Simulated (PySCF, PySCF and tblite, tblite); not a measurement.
# C₃H₁₃NOSi₂: a path driven as pyramidal inversion, and NMR exchange

How fast is pyramidal inversion in C₃H₁₃NOSi₂ (`CO[SiH2]CC[SiH2]N`), and when do the exchanging lines merge?

Programs: PySCF 2.14.0 with density-fitted response routines of our own, and tblite 0.8.0. All values are computed, except where a source is named. Atoms count from 0 throughout.

## 1. The molecule as given

20 atoms, charge 0, multiplicity 1; geometry from: force field or distance geometry start.

Bonds of the start (Å): C0–H7 1.09, C0–H8 1.10, C0–H9 1.11, C0–O1 1.41, C3–C4 1.54, C3–H12 1.12, C3–H13 1.09, C4–H14 1.09, C4–H15 1.10, C4–Si5 1.88, N6–H18 1.02, N6–H19 1.01, O1–Si2 1.68, Si2–C3 1.87, Si2–H10 1.48, Si2–H11 1.48, Si5–H16 1.48, Si5–H17 1.48, Si5–N6 1.70.

## 2. GFN2-xTB relaxation, start minimum

The job: settings as JSON, then the geometry in Å.

```
{"job": {"xc": "GFN2-xTB", "basis": "xTB", "kind": "relax"}, "charge": 0, "multiplicity": 1}
C     -3.883400    -0.821500    -0.577500
O     -2.910400    -0.079600     0.120900
Si    -1.308900    -0.573200     0.008500
C     -0.154100     0.513100     1.004200
C      1.328100     0.097000     1.063100
Si     2.351500     0.409200    -0.478600
N      3.978300    -0.020200    -0.224500
H     -3.710400    -0.776500    -1.653600
H     -3.929000    -1.862500    -0.233900
H     -4.869800    -0.360800    -0.373300
H     -1.216700    -1.979000     0.457200
H     -0.930200    -0.526100    -1.421900
H     -0.536700     0.492500     2.052800
H     -0.243400     1.541400     0.663500
H      1.411500    -0.951700     1.331500
H      1.797700     0.663800     1.883200
H      2.341000     1.837400    -0.861400
H      1.897900    -0.434600    -1.601100
H      4.053800    -1.030200    -0.125500
H      4.528000     0.226800    -1.036600
```

Launch:

```console
> OMP_NUM_THREADS=1 python ens_run.py task.json out
```

This one command runs the whole study; its stages follow in the order run.

Log:

```text
step      E/eV     max force
  0    -640.50528    1.576
  1    -640.58836    0.646
  2    -640.61533    0.418
  3    -640.64353    0.493
  4    -640.67248    0.409
  5    -640.69850    0.407
  6    -640.72168    0.288
  7    -640.73840    0.245
  8    -640.75003    0.213
  9    -640.75974    0.204
 10    -640.76786    0.223
 11    -640.77467    0.172
 12    -640.78021    0.192
 13    -640.78435    0.147
 14    -640.78795    0.169
 15    -640.79146    0.191
 16    -640.79469    0.170
 17    -640.79744    0.134
 18    -640.79970    0.115
 19    -640.80173    0.098
 20    -640.80377    0.111
 21    -640.80587    0.111
 22    -640.80807    0.110
 23    -640.81036    0.113
 24    -640.81262    0.100
 25    -640.81451    0.084
 26    -640.81587    0.079
 27    -640.81697    0.080
 28    -640.81809    0.082
 29    -640.81921    0.071
 30    -640.82019    0.076
 31    -640.82106    0.065
 32    -640.82195    0.074
 33    -640.82292    0.076
 34    -640.82386    0.064
 35    -640.82468    0.067
 36    -640.82543    0.064
 37    -640.82626    0.081
 38    -640.82715    0.071
 39    -640.82799    0.074
 40    -640.82874    0.081
 41    -640.82949    0.078
 42    -640.83033    0.090
 43    -640.83121    0.079
 44    -640.83200    0.067
 45    -640.83259    0.050
 46    -640.83300    0.042
 47    -640.83328    0.036
 48    -640.83346    0.028
 49    -640.83359    0.032
 50    -640.83370    0.033
 51    -640.83379    0.024
 52    -640.83386    0.021
 53    -640.83392    0.020
 54    -640.83398    0.020
 55    -640.83404    0.017
 56    -640.83409    0.014
 57    -640.83414    0.015
 58    -640.83420    0.021
 59    -640.83428    0.021
 60    -640.83436    0.019
 61    -640.83443    0.017
 62    -640.83449    0.019
 63    -640.83456    0.018
 64    -640.83465    0.019
 65    -640.83472    0.019
 66    -640.83478    0.020
 67    -640.83484    0.022
 68    -640.83493    0.023
 69    -640.83505    0.030
 70    -640.83517    0.026
 71    -640.83528    0.025
 72    -640.83539    0.027
 73    -640.83554    0.032
 74    -640.83570    0.028
 75    -640.83583    0.022
 76    -640.83591    0.021
 77    -640.83597    0.021
 78    -640.83604    0.025
 79    -640.83613    0.022
 80    -640.83619    0.016
 81    -640.83622    0.012
 82    -640.83624    0.010
 83    -640.83627    0.011
 84    -640.83629    0.013
 85    -640.83631    0.010
 86    -640.83633    0.009
 87    -640.83634    0.010
 88    -640.83636    0.013
 89    -640.83638    0.013
 90    -640.83639    0.011
 91    -640.83641    0.012
 92    -640.83644    0.014
 93    -640.83648    0.015
 94    -640.83652    0.016
 95    -640.83656    0.013
 96    -640.83659    0.011
 97    -640.83661    0.013
 98    -640.83664    0.013
 99    -640.83667    0.017
100    -640.83672    0.019
101    -640.83677    0.015
102    -640.83680    0.017
103    -640.83684    0.018
104    -640.83689    0.023
105    -640.83695    0.027
106    -640.83701    0.021
107    -640.83706    0.026
108    -640.83711    0.025
109    -640.83717    0.017
110    -640.83721    0.017
111    -640.83724    0.011
112    -640.83725    0.013
113    -640.83727    0.012
114    -640.83730    0.014
115    -640.83733    0.016
116    -640.83736    0.015
117    -640.83740    0.018
118    -640.83745    0.021
119    -640.83750    0.016
120    -640.83755    0.016
121    -640.83759    0.014
122    -640.83764    0.020
123    -640.83770    0.026
124    -640.83778    0.025
125    -640.83787    0.022
126    -640.83795    0.020
127    -640.83804    0.022
128    -640.83812    0.020
129    -640.83817    0.017
130    -640.83821    0.017
131    -640.83825    0.014
132    -640.83830    0.013
133    -640.83835    0.015
134    -640.83841    0.016
135    -640.83846    0.015
136    -640.83851    0.017
137    -640.83856    0.018
138    -640.83861    0.016
139    -640.83865    0.019
140    -640.83870    0.017
141    -640.83874    0.015
142    -640.83878    0.016
143    -640.83880    0.012
144    -640.83883    0.013
145    -640.83888    0.017
146    -640.83892    0.015
147    -640.83895    0.013
148    -640.83898    0.012
149    -640.83902    0.018
150    -640.83908    0.020
151    -640.83914    0.017
152    -640.83918    0.012
153    -640.83921    0.013
154    -640.83925    0.018
155    -640.83930    0.024
156    -640.83934    0.019
157    -640.83936    0.010
158    -640.83938    0.009
159    -640.83939    0.007
160    -640.83940    0.009
161    -640.83941    0.007
162    -640.83942    0.008
163    -640.83944    0.009
164    -640.83945    0.011
165    -640.83947    0.012
166    -640.83948    0.008
167    -640.83948    0.004
168    -640.83948    0.004
169    -640.83949    0.005
170    -640.83949    0.006
171    -640.83950    0.005
172    -640.83950    0.004
173    -640.83950    0.003
174    -640.83950    0.004
175    -640.83951    0.004
176    -640.83951    0.004
177    -640.83951    0.003
```

The energy fell by 0.334 eV, and the atoms moved 0.30 Å (root mean square).

## 3. Relaxed scan, inversion

The job: settings as JSON, then the geometry in Å.

```
{"job": {"xc": "GFN2-xTB", "basis": "xTB", "coordinate": [["t", [19, 5, 18, 6], 0.3333333333333333], ["t", [5, 18, 19, 6], 0.3333333333333333], ["t", [18, 19, 5, 6], 0.3333333333333333]], "kind": "drive"}, "charge": 0, "multiplicity": 1}
C     -3.909268    -0.662589    -0.422865
O     -2.719758    -0.205087     0.138587
Si    -1.213765    -0.719197    -0.190925
C     -0.168971     0.393435     0.921641
C      1.300664    -0.006860     0.993760
Si     2.279267     0.297482    -0.601356
N      3.939537     0.208925    -0.135389
H     -3.880917    -0.588598    -1.512524
H     -4.087891    -1.706142    -0.152334
H     -4.724973    -0.047451    -0.041000
H     -1.068538    -2.144744     0.145054
H     -0.927060    -0.570460    -1.623418
H     -0.595499     0.373258     1.928737
H     -0.240046     1.428939     0.584478
H      1.366725    -1.060168     1.274250
H      1.782086     0.554406     1.799292
H      2.112732     1.660883    -1.109835
H      1.873591    -0.669839    -1.634645
H      4.233898    -0.537688     0.473556
H      4.643038     0.366911    -0.838102
```

Log:

```text
point  coordinate     E/eV
  0     18.100     -640.83376
  1     12.200     -640.82261
  2      6.200     -640.80988
  3      0.200     -640.80077
  4     -6.100     -640.81339
  5    -12.100     -640.82248
  6    -18.000     -640.83046
  7    -23.800     -640.84006
```

The highest point is number 3, 0.8 kcal/mol above the first.

## 4. Nudged elastic band, leg 1

Changed since step 3:

```diff
@@ -1,2 +1,2 @@
-{"job": {"xc": "GFN2-xTB", "basis": "xTB", "coordinate": [["t", [19, 5, 18, 6], 0.3333333333333333], ["t", [5, 18, 19, 6], 0.3333333333333333], ["t", [18, 19, 5, 6], 0.3333333333333333]], "kind": "drive"}, "charge": 0, "multiplicity": 1}
+{"job": {"xc": "GFN2-xTB", "basis": "xTB", "kind": "neb"}, "charge": 0, "multiplicity": 1}
 C     -3.909268    -0.662589    -0.422865
```

Log:

```text
image   E - E0 / eV
  0       0.0000
  1       0.0084
  2       0.0357
  3       0.0196
  4       0.0079
  5       0.0005
  6      -0.0015
```

The highest point is number 2, 0.8 kcal/mol above the first.

## 5. Saddle search, leg 1

The job: settings as JSON, then the geometry in Å.

```
{"job": {"xc": "GFN2-xTB", "basis": "xTB", "kind": "saddle"}, "charge": 0, "multiplicity": 1}
C     -3.907243    -0.481288    -0.420849
O     -2.719892    -0.025089     0.145027
Si    -1.214556    -0.541951    -0.186799
C     -0.163731     0.571540     0.919951
C      1.306665     0.169788     0.980064
Si     2.271974     0.478380    -0.624254
N      3.922131     0.211021    -0.240410
H     -3.881868    -0.391550    -1.509309
H     -4.081201    -1.529242    -0.163940
H     -4.724023     0.126193    -0.028992
H     -1.072683    -1.967476     0.148541
H     -0.937505    -0.392122    -1.620849
H     -0.582631     0.555802     1.930376
H     -0.239364     1.606275     0.580230
H      1.374498    -0.883950     1.256285
H      1.792910     0.726263     1.786941
H      2.095783     1.868716    -1.067134
H      1.843040    -0.435755    -1.691401
H      4.235463    -0.158869     0.637471
H      4.682233     0.493316    -0.830949
```

Log:

```text
step      E/eV     max force
  0    -640.80376   0.0491
  1    -640.80708   0.1890
  2    -640.80612   0.0315
  3    -640.80791   0.1460
  4    -640.80696   0.0327
  5    -640.80772   0.0288
  6    -640.80854   0.0348
  7    -640.80919   0.0765
  8    -640.80881   0.0271
  9    -640.80915   0.0286
 10    -640.80942   0.0297
 11    -640.80972   0.0221
 12    -640.80995   0.0425
 13    -640.81004   0.0228
 14    -640.81005   0.0054
 15    -640.81003   0.0206
 16    -640.81005   0.0010
lowest wavenumbers (cm-1): -337.2 26.6 35.0 72.8 91.0 112.7
```

Point group C1; 1 imaginary mode, 337i cm⁻¹, carried by H18, N6, H19. Steps downhill from it reached both ends.

## 6. Shieldings, start: CAM-B3LYP/pcSseg-1

The job: settings as JSON, then the geometry in Å.

```
{"job": {"kind": "nmr", "xc": "CAM-B3LYP", "basis": "pcSseg-1", "pop": false}, "charge": 0, "multiplicity": 1}
C     -3.909268    -0.662589    -0.422865
O     -2.719758    -0.205087     0.138587
Si    -1.213765    -0.719197    -0.190925
C     -0.168971     0.393435     0.921641
C      1.300664    -0.006860     0.993760
Si     2.279267     0.297482    -0.601356
N      3.939537     0.208925    -0.135389
H     -3.880917    -0.588598    -1.512524
H     -4.087891    -1.706142    -0.152334
H     -4.724973    -0.047451    -0.041000
H     -1.068538    -2.144744     0.145054
H     -0.927060    -0.570460    -1.623418
H     -0.595499     0.373258     1.928737
H     -0.240046     1.428939     0.584478
H      1.366725    -1.060168     1.274250
H      1.782086     0.554406     1.799292
H      2.112732     1.660883    -1.109835
H      1.873591    -0.669839    -1.634645
H      4.233898    -0.537688     0.473556
H      4.643038     0.366911    -0.838102
```

Log:

```text
coarse grid: 16720 points
cycle   1  E = -830.8165624934  dE =  6.394e-01  |g| = 8.075e-01  |ddm| = 3.795e+00
cycle   2  E = -830.7588744963  dE =  5.769e-02  |g| = 1.011e+00  |ddm| = 1.374e+00
cycle   3  E = -830.9410655107  dE = -1.822e-01  |g| = 7.876e-02  |ddm| = 8.259e-01
cycle   4  E = -830.9419110735  dE = -8.456e-04  |g| = 4.226e-02  |ddm| = 8.282e-02
cycle   5  E = -830.9422863567  dE = -3.753e-04  |g| = 6.303e-03  |ddm| = 3.620e-02
cycle   6  E = -830.9422937333  dE = -7.377e-06  |g| = 1.867e-03  |ddm| = 6.040e-03
final grid: 149512 points
cycle   7  E = -830.9986664962  dE = -2.269e-05  |g| = 5.652e-03  |ddm| = 1.288e-02
cycle   8  E = -830.9986652939  dE =  1.202e-06  |g| = 6.277e-03  |ddm| = 7.923e-03
cycle   9  E = -830.9986727753  dE = -7.481e-06  |g| = 4.782e-04  |ddm| = 4.186e-03
cycle  10  E = -830.9986728172  dE = -4.184e-08  |g| = 1.427e-04  |ddm| = 4.880e-04
cycle  11  E = -830.9986728209  dE = -3.753e-09  |g| = 6.077e-05  |ddm| = 1.651e-04
cycle  12  E = -830.9986728216  dE = -6.316e-10  |g| = 1.120e-05  |ddm| = 4.565e-05
converged SCF energy = -830.9986728216

GIAO shielding tensors (ppm)
atom      isotropic    diamagn.    paramagn.     s11        s22        s33       span
  0 C      130.758     238.145    -107.387    103.450    104.547    184.279     80.829
  1 O      338.613     402.174     -63.561    297.236    357.903    360.701     63.465
  2 Si     356.870     882.140    -525.270    305.136    335.455    430.018    124.882
  3 C      174.420     253.406     -78.986    163.167    168.861    191.232     28.066
  4 C      176.840     252.589     -75.749    164.569    175.843    190.109     25.540
  5 Si     372.419     879.310    -506.891    334.111    355.683    427.462     93.351
  6 N      260.831     313.587     -52.756    223.750    259.613    299.129     75.380
  7 H       28.153      27.657       0.496     24.087     25.915     34.457     10.370
  8 H       28.074      26.866       1.208     23.971     25.722     34.529     10.558
  9 H       27.768      26.511       1.257     23.309     25.564     34.430     11.121
 10 H       27.189      32.193      -5.004     23.877     26.591     31.101      7.224
 11 H       27.077      32.637      -5.560     23.238     27.131     30.862      7.624
 12 H       30.395      32.803      -2.408     24.748     29.613     36.823     12.076
 13 H       30.674      34.265      -3.591     25.881     30.444     35.698      9.817
 14 H       31.016      33.400      -2.384     26.230     30.919     35.898      9.668
 15 H       30.568      31.514      -0.946     24.825     29.874     37.005     12.179
 16 H       27.334      30.790      -3.455     23.733     26.647     31.623      7.890
 17 H       27.000      31.327      -4.328     22.607     27.056     31.337      8.730
 18 H       32.056      30.055       2.002     24.298     29.651     42.220     17.921
 19 H       31.926      27.543       4.383     24.079     27.381     44.317     20.238
```

Run time: 37 s. Hardware: 1 thread of Arm Neoverse V2, shared host; peak memory 1 GiB.

In short: HOMO -8.60 eV, LUMO 1.54 eV; dipole 1.30 D.

## 7. Shieldings, saddle of leg 1: CAM-B3LYP/pcSseg-1

The job: settings as JSON, then the geometry in Å.

```
{"job": {"kind": "nmr", "xc": "CAM-B3LYP", "basis": "pcSseg-1", "pop": false}, "charge": 0, "multiplicity": 1}
C     -3.908442    -0.481355    -0.419996
O     -2.718347    -0.028572     0.144119
Si    -1.213405    -0.545068    -0.188904
C     -0.164405     0.567592     0.919625
C      1.307511     0.173631     0.973485
Si     2.273403     0.504548    -0.624561
N      3.917259     0.231180    -0.219050
H     -3.898346    -0.353610    -1.505068
H     -4.064891    -1.539924    -0.198651
H     -4.728793     0.099511     0.003326
H     -1.070479    -1.969662     0.150522
H     -0.928633    -0.398404    -1.621793
H     -0.580781     0.538924     1.930945
H     -0.245488     1.604768     0.589492
H      1.383422    -0.883179     1.235216
H      1.789671     0.724396     1.786521
H      2.082017     1.896887    -1.061168
H      1.868171    -0.401461    -1.706259
H      4.235245    -0.024781     0.696734
H      4.665310     0.284579    -0.884536
```

Log:

```text
coarse grid: 16720 points
cycle   1  E = -830.8167267792  dE =  6.481e-01  |g| = 8.071e-01  |ddm| = 3.802e+00
cycle   2  E = -830.7597074194  dE =  5.702e-02  |g| = 1.010e+00  |ddm| = 1.367e+00
cycle   3  E = -830.9406025620  dE = -1.809e-01  |g| = 7.896e-02  |ddm| = 8.195e-01
cycle   4  E = -830.9414446011  dE = -8.420e-04  |g| = 4.312e-02  |ddm| = 8.239e-02
cycle   5  E = -830.9418321601  dE = -3.876e-04  |g| = 5.852e-03  |ddm| = 3.706e-02
cycle   6  E = -830.9418383146  dE = -6.155e-06  |g| = 1.770e-03  |ddm| = 5.560e-03
final grid: 149512 points
cycle   7  E = -830.9984185636  dE = -2.316e-05  |g| = 5.333e-03  |ddm| = 1.247e-02
cycle   8  E = -830.9984177228  dE =  8.408e-07  |g| = 5.844e-03  |ddm| = 7.586e-03
cycle   9  E = -830.9984241707  dE = -6.448e-06  |g| = 4.676e-04  |ddm| = 3.874e-03
cycle  10  E = -830.9984242100  dE = -3.929e-08  |g| = 1.500e-04  |ddm| = 4.928e-04
cycle  11  E = -830.9984242141  dE = -4.136e-09  |g| = 6.072e-05  |ddm| = 1.723e-04
cycle  12  E = -830.9984242147  dE = -6.314e-10  |g| = 1.095e-05  |ddm| = 4.453e-05
converged SCF energy = -830.9984242147

GIAO shielding tensors (ppm)
atom      isotropic    diamagn.    paramagn.     s11        s22        s33       span
  0 C      130.755     238.371    -107.616    103.372    104.599    184.293     80.921
  1 O      339.029     401.897     -62.868    297.348    358.282    361.457     64.109
  2 Si     356.527     882.060    -525.533    304.981    334.695    429.906    124.925
  3 C      175.012     253.342     -78.330    163.278    170.214    191.543     28.265
  4 C      178.428     252.768     -74.340    168.132    174.620    192.533     24.400
  5 Si     376.292     878.649    -502.356    340.552    363.355    424.970     84.418
  6 N      267.546     314.055     -46.509    221.439    263.765    317.433     95.994
  7 H       28.129      27.667       0.463     24.044     25.880     34.464     10.420
  8 H       28.093      27.095       0.998     23.995     25.735     34.549     10.554
  9 H       27.769      26.446       1.323     23.310     25.569     34.427     11.117
 10 H       27.168      32.247      -5.079     23.855     26.544     31.106      7.251
 11 H       27.074      32.596      -5.522     23.222     27.138     30.863      7.641
 12 H       30.426      32.795      -2.370     24.778     29.706     36.794     12.016
 13 H       30.687      33.952      -3.265     25.859     30.428     35.774      9.915
 14 H       30.967      33.699      -2.731     25.991     30.864     36.046     10.055
 15 H       30.711      31.747      -1.036     24.969     30.053     37.111     12.142
 16 H       27.060      30.443      -3.383     23.211     26.399     31.569      8.359
 17 H       27.003      31.013      -4.010     22.899     26.772     31.339      8.440
 18 H       31.895      30.188       1.707     23.895     29.594     42.195     18.300
 19 H       32.156      27.732       4.423     23.734     27.507     45.226     21.493
```

Wall time 37 s (1 thread of Arm Neoverse V2, shared host); peak memory 1 GiB.

Key values: HOMO -8.39 eV, LUMO 1.54 eV; dipole 0.79 D.

(Continued in part 2 of 2.)
